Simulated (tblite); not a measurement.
# CH3BrMg (MgMeBr) at GFN1-xTB

What is the electronic atomisation energy of CH3BrMg (MgMeBr) at GFN1-xTB? 

The calculation is run with tblite 0.8.0.

21 further runs of the same task are left out: 21 set aside as unsound or not needed.

## (1) Starting point

CH3BrMg has 6 atoms, charge 0, and is taken as a singlet. SMILES: `[CH3][Mg][Br]`. The shape was relaxed beforehand at GFN1-xTB.

Bond lengths: Mg1–C2 2.059 Å, Mg1–Br6 2.368 Å, C2–H3 1.090 Å, C2–H4 1.090 Å, C2–H5 1.090 Å. Angles: C2–Mg1–Br6 180.0°, Mg1–C2–H3 110.4°, Mg1–C2–H4 110.4°, Mg1–C2–H5 110.4°, H3–C2–H4 108.5°, H3–C2–H5 108.5°, H4–C2–H5 108.5°.

## (2) Vibrational wavenumbers at GFN1-xTB

File input.xyz:

```xyz
6
MgMeBr
Mg    -0.003877     0.000148    -1.167792
C      0.003066    -0.000327     0.890727
H     -0.444804     0.916328     1.273068
H      1.022986    -0.069863     1.267491
H     -0.564980    -0.847936     1.272704
Br    -0.012382     0.001650    -3.536198
```

File script.py:

```python
import json
import numpy as np
from tblite.interface import Calculator
from tblite.interface import symbols_to_numbers
from ase.data import atomic_masses

symbols = list(map(str, np.loadtxt("input.xyz", skiprows=2, usecols=0, dtype=str, ndmin=1)))
numbers = np.array(symbols_to_numbers(symbols))
positions = np.loadtxt("input.xyz", skiprows=2, usecols=(1, 2, 3), ndmin=2) / 0.52917721

xtb = Calculator("GFN1-xTB", numbers, positions, charge=0, uhf=0)
xtb.set("verbosity", 0)
xtb.set("accuracy", 0.01)
res = xtb.singlepoint()
h = 0.005  # bohr
n = positions.size
H, D = np.zeros((n, n)), np.zeros((n, 3))
for a in range(n):
    g, d = [], []
    for sign in (1, -1):
        x = positions.ravel().copy()
        x[a] += sign * h
        xtb.update(x.reshape(-1, 3))
        y = xtb.singlepoint()
        g.append(y.get('gradient').ravel())
        d.append(y.get('dipole'))
    H[a], D[a] = (g[0] - g[1]) / (2 * h), (d[0] - d[1]) / (2 * h)
mass = np.repeat(atomic_masses[numbers], 3)
H = (H + H.T) / 2 / np.sqrt(np.outer(mass, mass))
# project out translations and rotations
com = positions - atomic_masses[numbers] @ positions / atomic_masses[numbers].sum()
T = [np.tile(v, len(numbers)) for v in np.eye(3)] + [np.cross(com, v).ravel() for v in np.eye(3)]
U, sv, _ = np.linalg.svd((np.array(T) * np.sqrt(mass)).T)
Q = U[:, (sv > 1e-3 * sv.max()).sum():]
w, V = np.linalg.eigh(Q.T @ H @ Q)
freq = np.sign(w) * np.sqrt(np.abs(w)) * 5140.487
inten = (((Q @ V).T / np.sqrt(mass)) @ D) ** 2
inten = inten.sum(axis=1) * 974.88
print(f"E = {res.get('energy'):.8f} Eh, max gradient {np.abs(res.get('gradient')).max():.2e} Eh/bohr")
print("mode   frequency/cm^-1   IR/(km/mol)")
for i, (v, s) in enumerate(zip(freq, inten), 1):
    print(f"{i:4d} {v:14.2f} {s:14.3f}")
zpe = freq[freq > 0].sum() / 2 / 219474.63
print(f"imaginary modes: {(freq < -10).sum()}, zero-point energy {zpe:.6f} Eh = {zpe * 2625.4996:.4f} kJ/mol")
out = {k: np.asarray(res.get(k)).tolist() for k in ("energy", "gradient", "charges", "dipole", "orbital-energies", "orbital-occupations")}
out.update(symbols=symbols, positions=(positions * 0.529177210903).tolist(), frequencies=freq.tolist(), intensities=inten.tolist(), zpe=zpe)
json.dump(out, open("results.json", "w"))
```

On the command line:

```sh
python script.py
```

The log of the run:

```text
E = -8.33589228 Eh, max gradient 2.19e-05 Eh/bohr
mode   frequency/cm^-1   IR/(km/mol)
   1          59.08          8.349
   2          59.09          8.350
   3         289.06          0.939
   4         529.59        123.248
   5         529.63        123.256
   6         541.67        125.620
   7        1176.54          0.088
   8        1453.92          4.554
   9        1453.95          4.555
  10        3004.92         22.374
  11        3052.80         17.290
  12        3052.83         17.295
imaginary modes: 0, zero-point energy 0.034635 Eh = 90.9348 kJ/mol
```

Run time: 0.29 s. Hardware: 1 thread of Intel Xeon at 2.70GHz, shared host.

## (3) The Br atom: the energy at GFN1-xTB

File input.xyz:

```xyz
1
start geometry
Br     0.000000     0.000000     0.000000
```

File calc.py:

```python
import json
import numpy as np
from tblite.interface import Calculator
from tblite.interface import symbols_to_numbers

symbols = list(map(str, np.loadtxt("input.xyz", skiprows=2, usecols=0, dtype=str, ndmin=1)))
numbers = np.array(symbols_to_numbers(symbols))
positions = np.loadtxt("input.xyz", skiprows=2, usecols=(1, 2, 3), ndmin=2) / 0.52917721

xtb = Calculator("GFN1-xTB", numbers, positions, charge=0, uhf=1)
xtb.set("accuracy", 0.1)
xtb.add("spin-polarization", 1.0)
wfn = xtb.singlepoint()

print(f"Energy: {wfn.get('energy'):.8f} Eh")
eps = np.atleast_2d(wfn.get("orbital-energies")) * 27.211386
occ = np.atleast_2d(wfn.get("orbital-occupations"))
filled = occ.sum(axis=0) if eps.shape[0] == 1 else occ[0]
homo = np.nonzero(filled > 0.5)[0].max()
print(f"HOMO {eps[0, homo]:.4f} eV")
if homo + 1 < eps.shape[1]:
    print(f"LUMO {eps[0, homo + 1]:.4f} eV, gap {eps[0, homo + 1] - eps[0, homo]:.4f} eV")
mu = wfn.get("dipole") * 2.541746
print(f"dipole: {np.linalg.norm(mu):.4f} D, components " + " ".join(f"{c:.4f}" for c in mu))
q = wfn.get("charges")
print("Charges:", " ".join(f"{s}{i + 1}={c:+.4f}" for i, (s, c) in enumerate(zip(symbols, q))))
out = {k: np.asarray(wfn.get(k)).tolist() for k in ("energy", "gradient", "charges", "dipole", "orbital-energies", "orbital-occupations")}
out.update(symbols=symbols, positions=(positions * 0.529177210903).tolist())
json.dump(out, open("results.json", "w"))
```

On the command line:

```sh
python calc.py
```

The log of the run:

```text
------------------------------------------------------------
  cycle        total energy    energy error   density error
------------------------------------------------------------
      1     -3.824877054136  -3.8248771E+00   4.0824829E-01
      2     -3.824877054136   0.0000000E+00   2.4494897E-01
      3     -3.824877054136   0.0000000E+00   1.4695469E-05
      4     -3.824877054136   0.0000000E+00   1.1467140E-14
------------------------------------------------------------

 total:                                   0.001 sec
Energy: -3.82487705 Eh
HOMO -13.1908 eV
LUMO -3.6678 eV, gap 9.5229 eV
dipole: 0.0000 D, components 0.0000 0.0000 0.0000
Charges: Br1=+0.0000
```

Run time: 0.22 s. Hardware: 1 thread of Intel Xeon at 2.70GHz, shared host.

## (4) The C atom: the energy at GFN1-xTB

File molecule.xyz:

```xyz
1

C      0.000000     0.000000     0.000000
```

File script.py:

```python
# GFN1-xTB single point with ASE
import json
import numpy as np
from ase.io import read
from tblite.ase import TBLite
from ase.units import kcal, mol as mol_
from ase.units import Debye

mol = read("molecule.xyz")
start = mol.get_positions()

mol.calc = TBLite(
    method="GFN1-xTB",
    charge=0,
    multiplicity=3,
    accuracy=0.1,
    spin_polarization=1.0,
)
print(f"Potential energy: {mol.get_potential_energy() / (kcal / mol_):.6f} kcal/mol")
print(f"Dipole: {np.linalg.norm(mol.get_dipole_moment()) / Debye:.4f} D")
print("Charges:", np.round(mol.get_charges(), 4))
json.dump(dict(energy=mol.get_potential_energy(), forces=mol.get_forces().tolist(), dipole=mol.get_dipole_moment().tolist(), charges=mol.get_charges().tolist(),
               symbols=mol.get_chemical_symbols(), start=start.tolist(), final=mol.positions.tolist()), open("results.json", "w"))
```

On the command line:

```sh
python script.py
```

The log of the run:

```text
------------------------------------------------------------
  cycle        total energy    energy error   density error
------------------------------------------------------------
      1     -1.784671809123  -1.7846718E+00   1.0000000E+00
      2     -1.784671809123   0.0000000E+00   6.0000000E-01
      3     -1.784671809123   0.0000000E+00   3.5996400E-05
      4     -1.784671809123   0.0000000E+00   1.1191048E-13
------------------------------------------------------------

 total:                                   0.001 sec
Potential energy: -1119.898468 kcal/mol
Dipole: 0.0000 D
Charges: [-0.]
```

Wall time 0.89 s (1 thread of Intel Xeon at 2.70GHz, shared host).

## (5) The H atom: the energy at GFN1-xTB

File job.py:

```python
# GFN1-xTB single point with ASE
import json
import numpy as np
from ase import Atoms
from ase.units import Bohr
from tblite.ase import TBLite
from ase.units import Debye

system = Atoms(["H"], positions=Bohr * np.array([
    [0.000000, 0.000000, 0.000000],
]))
start = system.get_positions()

system.calc = TBLite(
    method="GFN1-xTB",
    multiplicity=2,
    accuracy=0.1,
    spin_polarization=1.0,
)
print(f"Potential energy: {system.get_potential_energy():.6f} eV")
print(f"Dipole: {np.linalg.norm(system.get_dipole_moment()) / Debye:.4f} D")
print("Charges:", np.round(system.get_charges(), 4))
json.dump(dict(energy=system.get_potential_energy(), forces=system.get_forces().tolist(), dipole=system.get_dipole_moment().tolist(), charges=system.get_charges().tolist(),
               symbols=system.get_chemical_symbols(), start=start.tolist(), final=system.positions.tolist()), open("results.json", "w"))
```

Run the same way, it converges to -0.43724 Eh (log not shown).

## (6) The Mg atom: the energy at GFN1-xTB

File molecule.xyz:

```xyz
1
start geometry
Mg     0.000000     0.000000     0.000000
```

File job.py:

```python
import json
import numpy as np
from tblite.interface import Calculator
from tblite.interface import symbols_to_numbers

symbols = list(map(str, np.loadtxt("molecule.xyz", skiprows=2, usecols=0, dtype=str, ndmin=1)))
numbers = np.array(symbols_to_numbers(symbols))
positions = np.loadtxt("molecule.xyz", skiprows=2, usecols=(1, 2, 3), ndmin=2) / 0.52917721

xtb = Calculator("GFN1-xTB", numbers, positions, charge=0, uhf=0)
xtb.set("verbosity", 0)
xtb.set("accuracy", 0.1)
xtb.add("spin-polarization", 1.0)
res = xtb.singlepoint()

print(f"Total energy: {res.get('energy') * 627.5095:.8f} kcal/mol")
eps = np.atleast_2d(res.get("orbital-energies")) * 27.211386
occ = np.atleast_2d(res.get("orbital-occupations"))
filled = occ.sum(axis=0) if eps.shape[0] == 1 else occ[0]
homo = np.nonzero(filled > 0.5)[0].max()
print("  MO   occupation   energy/eV")
for i in range(max(0, homo - 4), min(eps.shape[1], homo + 5)):
    print(f"{i + 1:4d} {filled[i]:10.4f} {eps[0, i]:12.4f}")
mu = res.get("dipole") * 2.541746
print(f"dipole: {np.linalg.norm(mu):.4f} D, components " + " ".join(f"{c:.4f}" for c in mu))
q = res.get("charges")
print("Charges:", " ".join(f"{s}{i + 1}={c:+.4f}" for i, (s, c) in enumerate(zip(symbols, q))))
out = {k: np.asarray(res.get(k)).tolist() for k in ("energy", "gradient", "charges", "dipole", "orbital-energies", "orbital-occupations")}
out.update(symbols=symbols, positions=(positions * 0.529177210903).tolist())
json.dump(out, open("results.json", "w"))
```

On the command line:

```sh
python job.py
```

The log of the run:

```text
Total energy: -459.86984049 kcal/mol
  MO   occupation   energy/eV
   1     1.0000      -9.9709
   2     0.0000      -2.9010
   3     0.0000      -2.9010
   4     0.0000      -2.9010
dipole: 0.0000 D, components 0.0000 0.0000 0.0000
Charges: Mg1=-0.0000
```

It took 0.18 s on 1 thread of Intel Xeon at 2.70GHz, shared host.

## (7) Summary of results

At GFN1-xTB:

| quantity | value |
| --- | --- |
| molecule: total energy | -8.33589 Eh |
| molecule: dipole moment | 2.65 D |
| molecule: HOMO energy | -10.80 eV |
| molecule: LUMO energy | -7.11 eV |
| molecule: HOMO–LUMO gap | 3.69 eV |
| molecule: largest force on an atom | 0.001 eV/Å |
| molecule: lowest harmonic wavenumber | 59 cm⁻¹ |
| molecule: highest harmonic wavenumber | 3053 cm⁻¹ |
| molecule: zero-point energy | 90.9 kJ/mol |
| Br atom: total energy | -3.82488 Eh |
| Br atom: dipole moment | 0.00 D |
| Br atom: HOMO energy (as the program lists it) | -13.19 eV |
| Br atom: LUMO energy (as the program lists it) | -3.67 eV |
| Br atom: largest force on an atom | 0.000 eV/Å |
| C atom: total energy | -1.78467 Eh |
| C atom: dipole moment | 0.00 D |
| C atom: largest force on an atom | 0.000 eV/Å |
| H atom: total energy | -0.43724 Eh |
| H atom: dipole moment | 0.00 D |
| H atom: largest force on an atom | 0.000 eV/Å |
| Mg atom: total energy | -0.73285 Eh |
| Mg atom: dipole moment | 0.00 D |
| Mg atom: HOMO energy | -9.97 eV |
| Mg atom: LUMO energy | -2.90 eV |
| Mg atom: HOMO–LUMO gap | 7.07 eV |
| Mg atom: largest force on an atom | 0.000 eV/Å |
| electronic atomisation energy | 18.552 eV |

What this shows: Taking the molecule apart into free atoms costs 18.55 eV (1790 kJ/mol), before zero-point energy and without spin-orbit coupling. Tight-binding and semi-empirical models aren't fitted to free atoms, so this value can be far from the true one. All 12 modes (molecule) are real, so the shape is a minimum at this level.
